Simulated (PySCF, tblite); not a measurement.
# C4H2F4N2Se: geometry, infrared bands, NMR shifts, spin-spin couplings and electronic excitations, part 2 of 2

tblite 0.8.0 and PySCF 2.14.0. Atoms count from 0.

### Step 7. Excited states and response: B3LYP/def2-SVPD

What the job is given:

```
{"job": {"kind": "uv", "xc": "B3LYP", "basis": "def2-SVPD", "ip": false}, "charge": 0, "multiplicity": 1}
F      1.283490     1.786129     0.745974
C      1.615727     0.575663     0.349540
N      2.782208     0.088449     0.586607
Se     2.801721    -1.550193    -0.146657
N      1.110513    -1.402164    -0.749524
C      0.666567    -0.231714    -0.392527
C     -0.723192     0.221073    -0.704912
C     -1.693924    -0.063178     0.422344
F     -2.908647     0.397352     0.119527
F     -1.800512    -1.368767     0.660798
F     -1.306683     0.524268     1.558908
H     -0.744030     1.304786    -0.887530
H     -1.089375    -0.298783    -1.599532
```

With the program's defaults for keys left out, this is: TDDFT B3LYP/def2-SVPD, vertical, gas phase, core orbitals frozen in the response.

What it wrote:

```text
coarse grid: 64440 points
cycle   1  E = -3063.1413636404  dE =  1.169e+00  |g| = 1.013e+00  |ddm| = 5.627e+00
cycle   2  E = -3062.8881212343  dE =  2.532e-01  |g| = 1.608e+00  |ddm| = 2.899e+00
cycle   3  E = -3063.3166568307  dE = -4.285e-01  |g| = 1.511e-01  |ddm| = 1.824e+00
cycle   4  E = -3063.3198091370  dE = -3.152e-03  |g| = 9.156e-02  |ddm| = 3.133e-01
cycle   5  E = -3063.3217291922  dE = -1.920e-03  |g| = 2.122e-02  |ddm| = 1.700e-01
cycle   6  E = -3063.3218233335  dE = -9.414e-05  |g| = 7.011e-03  |ddm| = 3.902e-02
cycle   7  E = -3063.3218321234  dE = -8.790e-06  |g| = 3.992e-03  |ddm| = 1.338e-02
cycle   8  E = -3063.3218355117  dE = -3.388e-06  |g| = 9.168e-04  |ddm| = 5.475e-03
final grid: 137056 points
cycle   9  E = -3063.3217946901  dE =  6.887e-07  |g| = 2.009e-03  |ddm| = 9.117e-03
cycle  10  E = -3063.3217898408  dE =  4.849e-06  |g| = 4.961e-03  |ddm| = 9.046e-03
cycle  11  E = -3063.3217955631  dE = -5.722e-06  |g| = 4.670e-04  |ddm| = 6.649e-03
cycle  12  E = -3063.3217956137  dE = -5.059e-08  |g| = 5.152e-05  |ddm| = 6.437e-04
cycle  13  E = -3063.3217956144  dE = -6.908e-10  |g| = 1.121e-05  |ddm| = 9.421e-05
converged SCF energy = -3063.3217956144

Static polarisability (au): isotropic 86.458, principal 62.437 80.794 116.145

Singlet excitations
state   eV       nm        f      main configurations
  1   4.7295    262.2   0.14265   H->L 0.89
  2   4.7975    258.4   0.00935   H->L+1 0.87
  3   4.9100    252.5   0.00026   H-1->L 0.92
  4   5.8581    211.6   0.00109   H-3->L 0.97
  5   6.1023    203.2   0.02655   H-1->L+1 0.96
  6   6.2649    197.9   0.00026   H->L+2 0.96
  7   6.3058    196.6   0.01730   H-2->L 0.85
  8   6.5355    189.7   0.00146   H-2->L+1 0.96
  9   6.9263    179.0   0.00614   H-3->L+1 0.81, H->L+3 0.14
 10   6.9755    177.7   0.04559   H->L+4 0.50, H->L+3 0.39, H-3->L+1 0.09

Triplet excitations (Tamm-Dancoff, eV): 3.3885 4.2107 4.3295 4.3608
```

Run time: 50 s. Hardware: 2 threads of Intel Xeon Platinum 8488C, shared host; peak memory 1.5 GiB.

The orbitals next to the gap, with their largest atomic shares:

```csv
orbital,eV,atoms
HOMO−3,-9.63,"N2 37 %, Se3 15 %, N4 12 %"
HOMO−2,-9.26,"N2 33 %, N4 30 %, C5 12 %"
HOMO−1,-8.77,"N4 49 %, N2 29 %, Se3 8 %"
HOMO,-7.58,"Se3 53 %, C5 12 %, C1 12 %"
LUMO,-2.45,"N4 28 %, N2 20 %, Se3 18 %"
LUMO+1,-1.53,"Se3 71 %, N2 12 %, N4 11 %"
LUMO+2,-0.39,"Se3 55 %, N4 10 %, N2 8 %"
```

With each of the 10 states as a Gaussian band of 0.4 eV half-width at 1/e, the curve within the window shown has maxima at 261 nm (ε 6,100), 199 nm (ε 1,800), 178 nm (ε 2,200) L/(mol cm). Beyond the last state computed it falls off for lack of states. The curve at chosen wavelengths:

(nm, ε (L/mol/cm)): (170, 1172), (175, 2001), (180, 2122), (185, 1735), (191, 1561), (196, 1724), (201, 1757), (206, 1478), (211, 1017), (216, 593), (222, 317), (227, 349), (232, 688), (237, 1407), (242, 2500), (247, 3813), (253, 5260), (258, 5998), (263, 6125), (268, 5669), (273, 4806), (278, 3768), (284, 2568), (289, 1744), (294, 1122), (299, 688)

Leading natural transition orbitals of singlet state 1: the hole lies on Se3 59 %; C1, C5 about 13 % each; the particle on N4 28 %; Se3 22 %; N2 20 %.

Ground-state properties from the same run:

```csv
property,computed
dipole moment (D),2.17
polarisability (Å³),12.81
HOMO–LUMO gap (eV),5.14
−ε(HOMO) (eV),7.58
```

### Step 8. NMR shieldings: WP04/pcSseg-2

The job, as its differences from that of step 7:

```diff
@@ -1,2 +1,2 @@
-{"job": {"kind": "uv", "xc": "B3LYP", "basis": "def2-SVPD", "ip": false}, "charge": 0, "multiplicity": 1}
+{"job": {"kind": "nmr", "xc": "WP04", "basis": "pcSseg-2", "pop": false}, "charge": 0, "multiplicity": 1}
 F      1.283490     1.786129     0.745974
```

Method: GIAO WP04/pcSseg-2 NMR shielding, non-relativistic, gas phase.

What it wrote:

```text
coarse grid: 64440 points
cycle   1  E = -3088.7161416477  dE =  1.121e+00  |g| = 1.662e+00  |ddm| = 3.082e+00
cycle   2  E = -3087.9584776411  dE =  7.577e-01  |g| = 2.696e+00  |ddm| = 1.894e+00
cycle   3  E = -3089.0816524249  dE = -1.123e+00  |g| = 2.904e-01  |ddm| = 1.359e+00
cycle   4  E = -3089.0860618319  dE = -4.409e-03  |g| = 2.398e-01  |ddm| = 2.988e-01
cycle   5  E = -3089.0975344407  dE = -1.147e-02  |g| = 7.686e-02  |ddm| = 1.797e-01
cycle   6  E = -3089.0986616920  dE = -1.127e-03  |g| = 2.371e-02  |ddm| = 5.655e-02
cycle   7  E = -3089.0987611339  dE = -9.944e-05  |g| = 1.096e-02  |ddm| = 1.930e-02
cycle   8  E = -3089.0987836258  dE = -2.249e-05  |g| = 3.195e-03  |ddm| = 7.679e-03
cycle   9  E = -3089.0987860239  dE = -2.398e-06  |g| = 9.555e-04  |ddm| = 3.140e-03
final grid: 137056 points
cycle  10  E = -3089.0987988502  dE =  8.141e-07  |g| = 2.176e-03  |ddm| = 4.790e-03
cycle  11  E = -3089.0987931703  dE =  5.680e-06  |g| = 5.210e-03  |ddm| = 5.710e-03
cycle  12  E = -3089.0988000090  dE = -6.839e-06  |g| = 5.465e-04  |ddm| = 4.020e-03
cycle  13  E = -3089.0988000706  dE = -6.163e-08  |g| = 9.453e-05  |ddm| = 3.284e-04
cycle  14  E = -3089.0988000723  dE = -1.683e-09  |g| = 3.227e-05  |ddm| = 7.196e-05
cycle  15  E = -3089.0988000725  dE = -2.246e-10  |g| = 1.089e-05  |ddm| = 2.778e-05
converged SCF energy = -3089.0988000725

GIAO shielding tensors (ppm)
atom      isotropic    diamagn.    paramagn.     s11        s22        s33       span
  0 F      260.400     472.549    -212.149     93.472    320.374    367.353    273.881
  1 C        4.680     254.757    -250.077    -80.778     24.108     70.709    151.487
  2 N     -125.008     317.001    -442.009   -371.184   -169.221    165.379    536.563
  3 Se     247.909    3008.265   -2760.356   -392.790    497.798    638.720   1031.510
  4 N     -207.159     320.171    -527.330   -518.046   -263.870    160.438    678.484
  5 C       15.984     256.827    -240.843    -65.833     16.613     97.171    163.004
  6 C      132.344     245.280    -112.936    112.005    134.137    150.890     38.885
  7 C       33.434     241.530    -208.096     30.997     33.965     35.340      4.343
  8 F      250.734     468.671    -217.938    162.509    243.224    346.469    183.960
  9 F      255.213     472.394    -217.181    167.197    257.577    340.864    173.667
 10 F      254.106     474.350    -220.244    166.991    251.317    344.010    177.019
 11 H       28.063      30.953      -2.890     25.063     28.074     31.051      5.988
 12 H       28.035      29.876      -1.841     24.426     27.744     31.935      7.509
```

It took 84 s on 2 threads of Intel Xeon Platinum 8488C, shared host; peak memory 2.7 GiB.

In short: δ C1 167.4, C5 156.1, C7 138.7, C6 39.8, H11 3.56 ppm (means over like atoms).

### Step 9. Comparing the runs: NMR shifts

Shifts (ppm) of some atoms, chosen among heavy atoms and hydrogens apart, means over like atoms, with basis size and wall time:

```csv
run,C1,C5,C7,H11,N2,Se3,functions,time
PBE0/pcSseg-1,162.8,149.5,129.2,3.47,360.4,1335,221,30 s
WP04/pcSseg-2,167.4,156.1,138.7,3.56,369.7,1306,451,84 s
```

### Step 10. What came out

This closing draws on all 2 parts.

| quantity | value |
| --- | --- |
| strongest single infrared mode (GFN2-xTB) | 1068 cm⁻¹, 305 km/mol |
| zero-point energy (GFN2-xTB) | 40.3 kcal/mol |
| point group | C1 |
| rotational constants (main isotopes) | 1.73, 0.46, 0.40 GHz |
| ¹³C shifts against TMS (PBE0/pcSseg-1) | 162.8, 149.5, 129.2, 37.8 ppm |
| ¹H shifts against TMS (PBE0/pcSseg-1, means over atoms taken as alike) | 3.47 ppm |
| ¹⁹F shifts against CFCl3 (PBE0/pcSseg-1, means over atoms taken as alike) | -76.9, -86.5 ppm |
| ¹⁵N shifts against NH3 (PBE0/pcSseg-1) | 447.3, 360.4 ppm |
| ⁷⁷Se shifts against Me2Se (PBE0/pcSseg-1) | 1335 ppm |
| potential on the surface of density 0.002 e/bohr³, 1st and 99th percentile | -1.16 V and 1.51 V |
| largest coupling of the table (B3LYP/pcSseg-1+pcJ-1) | ¹J(F,C) F0–C1, -348.7 Hz |
| lowest singlet (B3LYP/def2-SVPD) | 4.73 eV (262 nm), f = 0.143 |
| lowest triplet | 3.39 eV |
| range of the shift of Se3 | 1306 to 1335 ppm |

**Reading.** All 33 modes are real, so the xTB geometry is a minimum. The strongest single mode, at 1068 cm⁻¹, moves mainly C7. GFN2-xTB is a fitted tight-binding method: band positions and strengths are rough. Its intensities can rank the bands wrongly. The start of the PBE0/def2-SVP relaxation was shaken at random by about 0.01 Å, so part of the energy gained, and of the first lengths quoted, undoes that. Relaxing lowered the energy by 0.173 eV in 6 steps; the close pair that moved most is N2–Se3, from 1.753 to 1.795 Å (PBE0/def2-SVP). No frequency check was run at this level, so the end point may be a saddle. NICS(1)zz of -24 ppm above the planar ring from C1 marks a diatropic (aromatic) ring current. Couplings across rotatable bonds belong to this one conformer; where others are populated, the observed values are averages. Density functionals describe couplings to fluorine poorly, F–F couplings above all, so those rows are rough. The first singlet state (HOMO→LUMO 0.89) lies at 4.73 eV and is bright. The lowest triplet lies 1.34 eV below the lowest singlet (triplets in Tamm-Dancoff, singlets in full TDDFT). Spin-orbit coupling is left out, which matters for shieldings and couplings at and beside the heavy atoms. The conformer search found further structures of the same energy, which may be mirror or relabelled copies of this one.
